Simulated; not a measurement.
# SiO2 (1T sheet): nanotubes, part 3 of 4

Aim: for SiO2 (1T sheet), find the cost of rolling the sheet, and the tubes' gaps. The parent is relaxed first.

DFT PBE, scalar-relativistic, plane waves, PAW. The steps go on from the part before.

**4. Relaxing cell and atoms**

Input file input.yaml:

```yaml
crystal:
  lattice:
    - [2.6982476736, -3.356e-07, 0.0]
    - [-1.3491235461, 2.3367511988, 0.0]
    - [0.0, 0.0, 27.62405752]
  atoms:
    - { symbol: Si, position: [0.3333333333, 0.6666666667, 0.3258029706] }
    - { symbol: O, position: [0.6666666667, 0.3333333333, 0.3589541818] }
    - { symbol: O, position: [0.0, 0.0, 0.2926517594] }
  periodic: [true, true, false]
basis:
  ecutwfc: 420
kpoints:
  mp_grid: { grid: [12, 12, 1] }
hamiltonian:
  xc: pbe
scf:
  occupations: { method: gaussian, width: 0.02 }
output:
  forces: true
  stress: true
  eigenvalues: true
  write_density: true
  write_potential: true
  elf: true
  volumetric_format: npy
relax:
  adjacent_minimum: "off"
  f_tol: 0.005
  max_steps: 80
  cell: { stress_2d_tol: 0.02 }
```

Command:

```sh
dft run input.yaml --threads 8 --pin off --max-ram 18432MiB --backend cpu --events-out ev --progress --plain --runs-dir out
```

The log of the run, shortened:

```text
Warning: RAYON_NUM_THREADS=8 ignored (pool sized by the plan → 8); use --threads N
[...]
Pseudopotentials: kind: paw
Pseudopotential: Si, paw, valence charge 4, recommended cutoff 420 eV (normal), Si.paw
Pseudopotential: O, paw, valence charge 6, recommended cutoff 420 eV (normal), O.paw
Functional definition: PBE
[...]
Crystal: 3 atoms, lattice volume = 174.173 Å³
Basis set: ecut = 420 eV, 3435 PW (Γ), exchange–correlation on 40×40×384 points (8 copies of the dense FFT grid, shifted against one another)
[...]
WARN: The output density's exchange-correlation potential varies sharply where the density is thin. Do not read a vacuum level from v_tot or v_xc, or from such a field of the output density. On a cell that repeats whose density bears no net charge and no dipole along the vacuum's axis use [...]
  ° read free of the cell's end (the report's vacuum.weakly_bound_levels)
--- Relaxed structure (1 steps of the walk, 1 accepted, 1 SCFs on fresh bases) ---
  F+E_penalty+E_count = -1773.14868949 eV   max|allowed force component| = 3.731e-5 eV/Å   (the final SCF, on the basis selected at the relaxed cell)
  cell:  # Å, volume = 174.1734 Å³
    - [2.6982476735769856, -3.356357232452907e-7, 0.0]
    - [-1.34912354611943, 2.336751198837793, 0.0]
    - [0.0, 0.0, 27.62405752]
  atoms:
    - { symbol: Si, position: [0.33333333333333326, 0.6666666666666666, 0.32580297059999996] }
    - { symbol: O, position: [0.6666666666666665, 0.3333333333333333, 0.35895418179999994] }
    - { symbol: O, position: [0.0, 0.0, 0.29265175939999993] }
```


The steps of the relaxation:

| step | E - E(step 1) (eV/cell) | largest force component (eV/Å) | pressure (GPa) | volume (Å³) |
| --- | --- | --- | --- | --- |
| 1 | 0.0000 | 0.0000 | n/a | 174.17 |
| 2 | 0.0000 | 0.0000 | n/a | 174.17 |

Step 1 is the start. Step 2 repeats the geometry before it on a plane-wave basis chosen anew for that cell, so its energy need not be comparable with the rows above.

|  | before | after | change |
| --- | --- | --- | --- |
| a (Å) | 2.698 | 2.698 | 0.0 % |
| b (Å) | 2.698 | 2.698 | 0.0 % |
| shortest distance (Å) | 1.807 | 1.807 | 0.0 % |
| space group (0.01 Å) | P-3m1 | P-3m1 | same |

Forces and stress were held to the start's 12 operations: a distortion of lower symmetry was not tested.

Density in a lattice plane of the grid's cell (edges 2.70 and 27.62 Å, at 0.000 of the third edge), which holds O.

Ten even steps from '0' (0.00 e/Å³) to '9' (6.67 e/Å³):
```
000000
000000
000000
000000
000000
000000
000000
000000
000000
000000
000000
000000
000100
940004
000000
000000
000000
000000
000000
000000
```
Columns run along the first of these edges and rows up along the second, over one cell in 6 and 20 even steps from the bottom left corner. Atoms in the plane (fractional): O at (0.00, 0.29).

ELF in the same plane.

Ten even steps from '0' (0.00) to '9' (0.85):
```
000000
000000
000000
000000
000000
000000
000000
000000
000000
000000
000000
001310
017971
497179
861016
000000
000000
000000
000000
000000
```
Columns run along the first of these edges and rows up along the second, over one cell in 6 and 20 even steps from the bottom left corner. Atoms in the plane (fractional): O at (0.00, 0.29).

Both are smooth fields of the valence electrons: close to the nuclei they are not physical.

The highest ELF values outside the cores: 0.89 beside O, off the lines to its neighbours, 0.6 Å from O; 0.86 on the O–Si line, 0.7 Å from O.

**5. Building the (5,5) tube**

The tube is rolled from the relaxed sheet, its axis along c. Atoms and period relax; energies count from the flat sheet, -591.0496 eV an atom.

The cell holds 10 Si, 20 O: a = 17.600 Å, b = 18.000 Å, c = 2.698 Å, α = 90.00°, β = 90.00°, γ = 90.00°.

**6. Relaxing it**

Pressure and volume refer to the whole cell with its vacuum; only the period along c may change.

Input file input.yaml:

```yaml
crystal:
  lattice:
    - [17.6, 0.0, 0.0]
    - [0.0, 18.0, 0.0]
    - [0.0, 0.0, 2.6982476736]
  atoms:
    - { symbol: Si, position: [0.7066923014, 0.5429574981, 0.5] }
    - { symbol: Si, position: [0.6413939418, 0.6535442395, 1.0] }
    - { symbol: Si, position: [0.5220879023, 0.7054823001, 0.5] }
    - { symbol: Si, position: [0.3943450348, 0.6789331062, 1.0] }
    - { symbol: Si, position: [0.306958773, 0.5840375474, 0.5] }
    - { symbol: Si, position: [0.2933076986, 0.4570425019, 1.0] }
    - { symbol: Si, position: [0.3586060582, 0.3464557605, 0.5] }
    - { symbol: Si, position: [0.4779120977, 0.2945176999, 0.0] }
    - { symbol: Si, position: [0.6056549652, 0.3210668938, 0.5] }
    - { symbol: Si, position: [0.693041227, 0.4159624526, 1.0] }
    - { symbol: O, position: [0.7405752273, 0.6047307479, 1.0] }
    - { symbol: O, position: [0.6316711858, 0.7229931573, 0.5] }
    - { symbol: O, position: [0.4724732266, 0.7560797599, 1.0] }
    - { symbol: O, position: [0.3237895593, 0.691352598, 0.5] }
    - { symbol: O, position: [0.2424122911, 0.5535352476, 1.0] }
    - { symbol: O, position: [0.2594247727, 0.3952692521, 0.5] }
    - { symbol: O, position: [0.3683288142, 0.2770068427, 1.0] }
    - { symbol: O, position: [0.5275267734, 0.2439202401, 0.5] }
    - { symbol: O, position: [0.6762104407, 0.308647402, 1.0] }
    - { symbol: O, position: [0.7575877089, 0.4464647524, 0.5] }
    - { symbol: O, position: [0.6592774891, 0.5, 0.0] }
    - { symbol: O, position: [0.6288581955, 0.5915404934, 0.5] }
    - { symbol: O, position: [0.549219451, 0.6481156296, 1.0] }
    - { symbol: O, position: [0.450780549, 0.6481156296, 0.5] }
    - { symbol: O, position: [0.3711418045, 0.5915404934, 1.0] }
    - { symbol: O, position: [0.3407225109, 0.5, 0.5] }
    - { symbol: O, position: [0.3711418045, 0.4084595066, 1.0] }
    - { symbol: O, position: [0.450780549, 0.3518843704, 0.5] }
    - { symbol: O, position: [0.549219451, 0.3518843704, 1.0] }
    - { symbol: O, position: [0.6288581955, 0.4084595066, 0.5] }
basis:
  ecutwfc: 420
kpoints:
  mp_grid: { grid: [1, 1, 17] }
hamiltonian:
  xc: pbe
scf:
  occupations: { method: gaussian, width: 0.05 }
output:
  forces: true
  stress: true
  eigenvalues: true
  populations: true
  write_density: true
  write_potential: true
  elf: true
  volumetric_format: npy
relax:
  adjacent_minimum: "off"
  f_tol: 0.02
  max_steps: 45
  cell: { fix: [a, b, alpha, beta, gamma], stress_tol: 0.03 }
```

Command:

```sh
dft run input.yaml --threads 8 --pin off --max-ram 18432MiB --backend cpu --events-out ev --progress --plain --runs-dir out
```

The log of the run, shortened:

```text
Warning: RAYON_NUM_THREADS=8 ignored (pool sized by the plan → 8); use --threads N
[...]
[... 4 set-up lines as earlier in the session ...]
[...]
Crystal: 30 atoms, lattice volume = 854.805 Å³
[...]
relax step  13: F+E_penalty+E_count = -17728.62039625 eV  Δ(F+E_penalty+E_count) = -1.058e-3 eV  max|allowed force component| = 1.835e-3 eV/Å  Δτ_max = 0.0011 Å  P = -0.001 GPa  Ω = 820.172 Å³  energy of the carried Pulay correction = +8.211e-4 eV  fix = [a, b, alpha, beta, gamma]  [...]
relax step  14: F+E_penalty+E_count = -17728.61970898 eV  Δ(F+E_penalty+E_count) = +6.873e-4 eV  max|allowed force component| = 1.819e-3 eV/Å  Δτ_max = 0.0000 Å  P = -0.002 GPa  Ω = 820.172 Å³  fix = [a, b, alpha, beta, gamma]  reactions: a +0.000, b -0.001 GPa; gamma +0.000 GPa/rad  [...]
```

[end of part 3 of 4]

Wall times: PBE single point (3 atoms), 1.7 s; PBE cell relaxation (3 runs, 3 to 30 atoms), 1.6 s to 3.1 min each. They ran on 8 threads of Intel Xeon 6975P-C (Granite Rapids). The times give a sense of scale, and aren't a controlled comparison. The hosts were shared, so the times are rough. The program was a development build.
